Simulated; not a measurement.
A first try at a single point from an input written key by key of H6O2Si2, SMILES O[SiH2]O[SiH3], using the program, Python API.

The script reads `input.yaml`:
```yaml
crystal:
  periodic: [false, false, false]
  atoms:
    - { symbol: O, position_ang: [-1.9901, 1.5789, -0.0765] }
    - { symbol: Si, position_ang: [-0.4624, 1.194, -0.328] }
    - { symbol: O, position_ang: [-0.2864, -0.3557, 0.1712] }
    - { symbol: Si, position_ang: [1.0466, -1.4524, 0.2768] }
    - { symbol: H, position_ang: [-2.5837, 0.9183, 0.2836] }
    - { symbol: H, position_ang: [0.4129, 2.1187, 0.4496] }
    - { symbol: H, position_ang: [-0.1126, 1.3011, -1.7632] }
    - { symbol: H, position_ang: [1.5434, -1.7183, -1.083] }
    - { symbol: H, position_ang: [0.4561, -2.705, 0.9083] }
    - { symbol: H, position_ang: [2.0593, -0.9307, 1.1642] }
basis:
  gaussian: { orbitals: def2-SVP }
hamiltonian:
  xc: r2scan
```

`deck.py`:
```python
# -*- coding: utf-8 -*-
"""H6O2Si2 through the session interface."""

import dft

session = dft.Session.from_deck("input.yaml")
report = session.execute().report

print("reference energy %16.6f eV" % report["reference_energy_ev"])
print("total energy     %16.6f eV" % report["free_energy_ev"])
print("occupied orbitals outside the frozen core (up, down):", report["n_occupied"], " frozen:", report["n_frozen"], " virtual:", report["n_virtual"])
symbols = ["O", "Si", "O", "Si", "H", "H", "H", "H", "H", "H"]
field = report["mean_field"]
print("<S^2> =", round(abs(field["state"]["spin_squared"]), 4), " all-electron relativity setting:", field["relativity"])
print("passes:", field["passes"])
if "symmetry" in field:
    print("occupied orbitals by irrep:", field["symmetry"]["occupied"])
```

```console
$ python deck.py
Traceback (most recent call last):
  File "deck.py", line 7, in <module>
    report = session.execute().report
             ^^^^^^^^^^^^^^^
AttributeError: 'dft.Session' object has no attribute 'execute'
$ echo $?
1
```

What is wrong, and how is it mended?

The fault: a session has to be planned before it's executed. The correction:

```diff
--- before
+++ after
@@ -6,3 +6,3 @@
 session = dft.Session.from_deck("input.yaml")
-report = session.execute().report
+report = session.plan(threads=1).execute().report
```

With that change:

```console
$ python deck.py
reference energy    -19938.106177 eV
total energy        -19938.106177 eV
occupied orbitals outside the frozen core (up, down): [25, 25]  frozen: 0  virtual: [69, 69]
<S^2> = 0.0  all-electron relativity setting: none
passes: {'evaluations': 14, 'products': 11}
occupied orbitals by irrep: [{'A': 25}, {'A': 25}]
```

Notes:
- Total energies depend on the basis set; only differences at equal settings carry meaning.
- The geometry is a force-field or estimated start, not a minimum of this method, and the basis set is short of its limit.
- It ran for 5.1 s on 1 thread of Arm Neoverse V2 (shared host), peak memory 0.18 GiB.
